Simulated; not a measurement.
# PaSb (rocksalt): from the first guess to the electronic structure, part 2 of 3

Aim: bring PaSb (rocksalt) to zero pressure, then compute its bands, density of states and charges. The cell was built by placing the elements on the sites of a structure type; the runs don't test whether it is the stable form.

DFT PBEsol, scalar-relativistic, plane waves, PAW. Earlier steps stand in the parts before.

**5. Next volume: 32.694 Å³/atom (PBEsol, 6×6×6 mesh)**

The input, input.yaml:

```yaml
crystal:
  lattice:
    - [0.0, 3.1975839523, 3.1975839523]
    - [3.1975839523, 0.0, 3.1975839523]
    - [3.1975839523, 3.1975839523, 0.0]
  atoms:
    - { symbol: Pa, position: [0.5, 0.5, 0.5], spin: 1.01 }
    - { symbol: Sb, position: [0.0, 0.0, 0.0] }
basis:
  ecutwfc: 420
  ecutrho_ratio: 4
kpoints:
  mp_grid: { grid: [6, 6, 6] }
hamiltonian:
  xc: pbesol
scf:
  occupations: { method: gaussian, width: 0.05 }
output:
  forces: true
  stress: true
  eigenvalues: true
  populations: true
magnetization:
  spin_polarized: true
```

Started as:

```bash
$ dft run input.yaml --threads 4 --pin off --max-ram 4096MiB --backend cpu --events-out ev --progress --plain --runs-dir out
```

Standard output (excerpt; [...] marks lines left out):

```text
Warning: where an SCF of this run starts from atoms to list the orders of its open shells, Pa (site 0, from 0) starts with 1.24 μB on its 5f shell, in the place of the 1.01 μB that the deck gives it: an open f shell starts with all that it can hold by Hund's first rule. To start from [...]
Warning: RAYON_NUM_THREADS=4 ignored (pool sized by the plan → 4); use --threads N
[...]
Fermi energy:    11.971059 eV
[...]
--- Forces (eV/Å), atoms counted from 1 ---
  atom   1  Pa     0.00000000    -0.00000000     0.00000000
  atom   2  Sb    -0.00000000     0.00000000     0.00000000
[...]
--- Stress (GPa, compression-positive) ---
      -10.240074       0.000000      -0.000000
        0.000000     -10.240074      -0.000000
       -0.000000      -0.000000     -10.240074
  P = ⅓ Tr σ = -10.2401 GPa (-102.401 kbar)
--- Band table (eV; the first three rows and the last of 32) ---
[... band rows left out ...]
[...]
--- Löwdin populations: 2 sites ---
  site symbol       q [e]    m [muB]
     0     Pa     13.1521     0.2000
     1     Sb     14.7993    -0.0121
  spilling = 0.001737 (of n_electrons = 28.000000)
```

Run time: 1.7 s. Hardware: 4 threads of Arm Neoverse V2, shared host; peak memory 0.42 GiB.

Result: volume 32.694 Å³/atom, pressure -10.24 GPa, a metal on this mesh, moments in the atoms' spheres Pa 0.16 μB.

**6. Stepping to 31.059 Å³/atom (PBEsol, 6×6×6 mesh)**

The input, input.yaml:

```yaml
crystal:
  lattice:
    - [0.0, 3.1433771421, 3.1433771421]
    - [3.1433771421, 0.0, 3.1433771421]
    - [3.1433771421, 3.1433771421, 0.0]
  atoms:
    - { symbol: Pa, position: [0.5, 0.5, 0.5], spin: 0.17 }
    - { symbol: Sb, position: [0.0, 0.0, 0.0] }
basis:
  ecutwfc: 420
  ecutrho_ratio: 4
kpoints:
  mp_grid: { grid: [6, 6, 6] }
hamiltonian:
  xc: pbesol
scf:
  occupations: { method: gaussian, width: 0.05 }
output:
  forces: true
  stress: true
  eigenvalues: true
  populations: true
magnetization:
  spin_polarized: true
```

Started as:

```bash
$ dft run input.yaml --threads 4 --pin off --max-ram 4096MiB --backend cpu --events-out ev --progress --plain --runs-dir out
```

Standard output (excerpt; [...] marks lines left out):

```text
Warning: where an SCF of this run starts from atoms to list the orders of its open shells, Pa (site 0, from 0) starts with 1.24 μB on its 5f shell, in the place of the 0.17 μB that the deck gives it: an open f shell starts with all that it can hold by Hund's first rule. To start from [...]
Warning: RAYON_NUM_THREADS=4 ignored (pool sized by the plan → 4); use --threads N
[...]
Fermi energy:    12.729861 eV
[...]
--- Forces (eV/Å), atoms counted from 1 ---
  atom   1  Pa     0.00000000    -0.00000000    -0.00000000
  atom   2  Sb    -0.00000000     0.00000000    -0.00000000
[...]
--- Stress (GPa, compression-positive) ---
       -7.487931      -0.000000       0.000000
       -0.000000      -7.487931       0.000000
        0.000000      -0.000000      -7.487931
  P = ⅓ Tr σ = -7.4879 GPa (-74.879 kbar)
--- Band table (eV; the first three rows and the last of 32) ---
[... band rows left out ...]
[...]
--- Löwdin populations: 2 sites ---
  site symbol       q [e]    m [muB]
     0     Pa     13.2309     0.1842
     1     Sb     14.7204    -0.0100
  spilling = 0.001742 (of n_electrons = 28.000000)
```

Wall time 1.7 s (4 threads of Arm Neoverse V2, shared host); peak memory 0.4 GiB.

In short: volume 31.059 Å³/atom, pressure -7.49 GPa, no gap, moments in the atoms' spheres Pa 0.14 μB.

**7. Next volume: 29.506 Å³/atom (PBEsol, 6×6×6 mesh)**

The input, input.yaml:

```yaml
crystal:
  lattice:
    - [0.0, 3.090089269, 3.090089269]
    - [3.090089269, 0.0, 3.090089269]
    - [3.090089269, 3.090089269, 0.0]
  atoms:
    - { symbol: Pa, position: [0.5, 0.5, 0.5], spin: 0.16 }
    - { symbol: Sb, position: [0.0, 0.0, 0.0] }
basis:
  ecutwfc: 420
  ecutrho_ratio: 4
kpoints:
  mp_grid: { grid: [6, 6, 6] }
hamiltonian:
  xc: pbesol
scf:
  occupations: { method: gaussian, width: 0.05 }
output:
  forces: true
  stress: true
  eigenvalues: true
  populations: true
magnetization:
  spin_polarized: true
```

Started as:

```bash
$ dft run input.yaml --threads 4 --pin off --max-ram 4096MiB --backend cpu --events-out ev --progress --plain --runs-dir out
```

Standard output (excerpt; [...] marks lines left out):

```text
Warning: where an SCF of this run starts from atoms to list the orders of its open shells, Pa (site 0, from 0) starts with 1.24 μB on its 5f shell, in the place of the 0.16 μB that the deck gives it: an open f shell starts with all that it can hold by Hund's first rule. To start from [...]
Warning: RAYON_NUM_THREADS=4 ignored (pool sized by the plan → 4); use --threads N
[...]
Fermi energy:    13.524269 eV
[...]
--- Forces (eV/Å), atoms counted from 1 ---
  atom   1  Pa     0.00000000    -0.00000000    -0.00000000
  atom   2  Sb    -0.00000000     0.00000000    -0.00000000
[...]
--- Stress (GPa, compression-positive) ---
       -3.855993       0.000000       0.000000
       -0.000000      -3.855993      -0.000000
        0.000000      -0.000000      -3.855993
  P = ⅓ Tr σ = -3.8560 GPa (-38.560 kbar)
--- Band table (eV; the first three rows and the last of 32) ---
[... band rows left out ...]
[...]
--- Löwdin populations: 2 sites ---
  site symbol       q [e]    m [muB]
     0     Pa     13.3117     0.1654
     1     Sb     14.6391    -0.0078
  spilling = 0.001756 (of n_electrons = 28.000000)
```

It took 1.6 s on 4 threads of Arm Neoverse V2, shared host; peak memory 0.41 GiB.

Result: volume 29.506 Å³/atom, pressure -3.86 GPa, metallic, moments in the atoms' spheres Pa 0.12 μB.

**8. Next volume: 28.237 Å³/atom (PBEsol, 6×6×6 mesh)**

The input, input.yaml:

```yaml
crystal:
  lattice:
    - [0.0, 3.0451226426, 3.0451226426]
    - [3.0451226426, 0.0, 3.0451226426]
    - [3.0451226426, 3.0451226426, 0.0]
  atoms:
    - { symbol: Pa, position: [0.5, 0.5, 0.5], spin: 0.14 }
    - { symbol: Sb, position: [0.0, 0.0, 0.0] }
basis:
  ecutwfc: 420
  ecutrho_ratio: 4
kpoints:
  mp_grid: { grid: [6, 6, 6] }
hamiltonian:
  xc: pbesol
scf:
  occupations: { method: gaussian, width: 0.05 }
output:
  forces: true
  stress: true
  eigenvalues: true
  populations: true
magnetization:
  spin_polarized: true
```

Started as:

```bash
$ dft run input.yaml --threads 4 --pin off --max-ram 4096MiB --backend cpu --events-out ev --progress --plain --runs-dir out
```

Standard output (excerpt; [...] marks lines left out):

```text
Warning: where an SCF of this run starts from atoms to list the orders of its open shells, Pa (site 0, from 0) starts with 1.24 μB on its 5f shell, in the place of the 0.14 μB that the deck gives it: an open f shell starts with all that it can hold by Hund's first rule. To start from [...]
Warning: RAYON_NUM_THREADS=4 ignored (pool sized by the plan → 4); use --threads N
[...]
Fermi energy:    14.234336 eV
[...]
--- Forces (eV/Å), atoms counted from 1 ---
  atom   1  Pa     0.00000000    -0.00000000     0.00000000
  atom   2  Sb    -0.00000000    -0.00000000    -0.00000000
[...]
--- Stress (GPa, compression-positive) ---
        0.081878      -0.000000      -0.000000
       -0.000000       0.081878       0.000000
        0.000000      -0.000000       0.081878
  P = ⅓ Tr σ = 0.0819 GPa (0.819 kbar)
--- Band table (eV; the first three rows and the last of 32) ---
[... band rows left out ...]
[...]
--- Löwdin populations: 2 sites ---
  site symbol       q [e]    m [muB]
     0     Pa     13.3827     0.1452
     1     Sb     14.5676    -0.0059
  spilling = 0.001776 (of n_electrons = 28.000000)
```

Wall time 1.7 s (4 threads of Arm Neoverse V2, shared host); peak memory 0.4 GiB.

Read off: volume 28.237 Å³/atom, pressure 0.08 GPa, no gap, moments in the atoms' spheres Pa 0.11 μB.

**9. The same volume on a finer mesh**

The input, input.yaml:

```yaml
crystal:
  lattice:
    - [0.0, 3.0451226426, 3.0451226426]
    - [3.0451226426, 0.0, 3.0451226426]
    - [3.0451226426, 3.0451226426, 0.0]
  atoms:
    - { symbol: Pa, position: [0.5, 0.5, 0.5], spin: 0.12 }
    - { symbol: Sb, position: [0.0, 0.0, 0.0] }
basis:
  ecutwfc: 420
  ecutrho_ratio: 4
kpoints:
  mp_grid: { grid: [10, 10, 10] }
hamiltonian:
  xc: pbesol
scf:
  occupations: { method: gaussian, width: 0.05 }
  lower_state_search: "off"
output:
  forces: true
  stress: true
  eigenvalues: true
  populations: true
magnetization:
  spin_polarized: true
checkpoint:
  read: start.run
  write: ck
  compress: false
  write_wavefunctions: false
  write_every: 100000
```

The run starts from a saved state of the same cell, the folder start.run.

Started as:

```bash
$ dft run input.yaml --threads 4 --pin off --max-ram 4096MiB --backend cpu --events-out ev --progress --plain --runs-dir out
```

Standard output (excerpt; [...] marks lines left out):

```text
Warning: checkpoint.read: spin seed differs: saved 7f062962bfc0…, current 8c82243ceced…; the loaded state replaces the seed-built initial guess (but the starting_ns of a DFT+U solve that opens without the state's occupation matrices), so the run may converge into the producing seed's [...]
Warning: RAYON_NUM_THREADS=4 ignored (pool sized by the plan → 4); use --threads N
Pa: projections on atomic orbitals take those of the free atom [Xe 4f14 5d10] 5f2 6s2 6p6 6d1 7s2, of charge +0.00 (hamiltonian.pseudopotentials.projection_atoms); the dataset's partial waves leave at most 6.5e-5 of an orbital's norm unspanned inside its sphere
band count auto-derived: 24 (N_el = 28.0; filled up to band 14; 19 by the electrons, moments and atoms)
[...]
WARN: the starting moments were not kept: the SCF closed with an absolute magnetisation of 4.2e-6 μB, where they sum to 0.12 μB in size (1 site). That is at most 0.1 of that sum. Measured as dr2_m measures the in/out step, that magnetisation stands 3.9e-12 eV from none, at or under the [...]
Free energy (F): -19875.772385 eV
[...]
E sigma→0 (E₀):  -19875.770515 eV
Entropy (-TS):   -0.003740 eV (-1.870 meV/atom)
Fermi energy:    14.252779 eV
[...]
--- Forces (eV/Å), atoms counted from 1 ---
  atom   1  Pa     0.00000000    -0.00000000    -0.00000000
  atom   2  Sb    -0.00000000     0.00000000    -0.00000000
[...]
--- Stress (GPa, compression-positive) ---
       -0.005408       0.000000       0.000000
       -0.000000      -0.005408      -0.000000
        0.000000      -0.000000      -0.005408
  P = ⅓ Tr σ = -0.0054 GPa (-0.054 kbar)
--- Band table (eV; the first three rows and the last of 94) ---
[... band rows left out ...]
[...]
--- Löwdin populations: 2 sites ---
  site symbol       q [e]    m [muB]
     0     Pa     13.3832    -0.0000
     1     Sb     14.5661     0.0000
  spilling = 0.001813 (of n_electrons = 28.000000)
```

It took 2.3 s on 4 threads of Arm Neoverse V2, shared host; peak memory 0.44 GiB.

Result: volume 28.237 Å³/atom, pressure -0.01 GPa, a metal on this mesh, no moment left.

**10. The volume search in one table**

```tsv
step	level	mesh	relaxed	volume (Å³/atom)	pressure (GPa)
2	PBEsol	6×6×6	nothing	38.132	-13.10
3	PBEsol	6×6×6	nothing	36.226	-12.51
4	PBEsol	6×6×6	nothing	34.415	-11.38
5	PBEsol	6×6×6	nothing	32.694	-10.24
6	PBEsol	6×6×6	nothing	31.059	-7.49
7	PBEsol	6×6×6	nothing	29.506	-3.86
8	PBEsol	6×6×6	nothing	28.237	0.08
9	PBEsol	10×10×10	nothing	28.237	-0.01
```

The cell before and after:

| cell as typed | before | after | change |
| --- | --- | --- | --- |
| a (Å) | 4.760 | 4.306 | -9.5 % |
| b (Å) | 4.760 | 4.306 | -9.5 % |
| c (Å) | 4.760 | 4.306 | -9.5 % |
| volume (Å³/atom) | 38.132 | 28.237 | -26.0 % |
| shortest distance (Å) | 3.366 | 3.045 | -9.5 % |
| space group | Fm-3m | Fm-3m | same |

(Continued in part 3 of 3.)
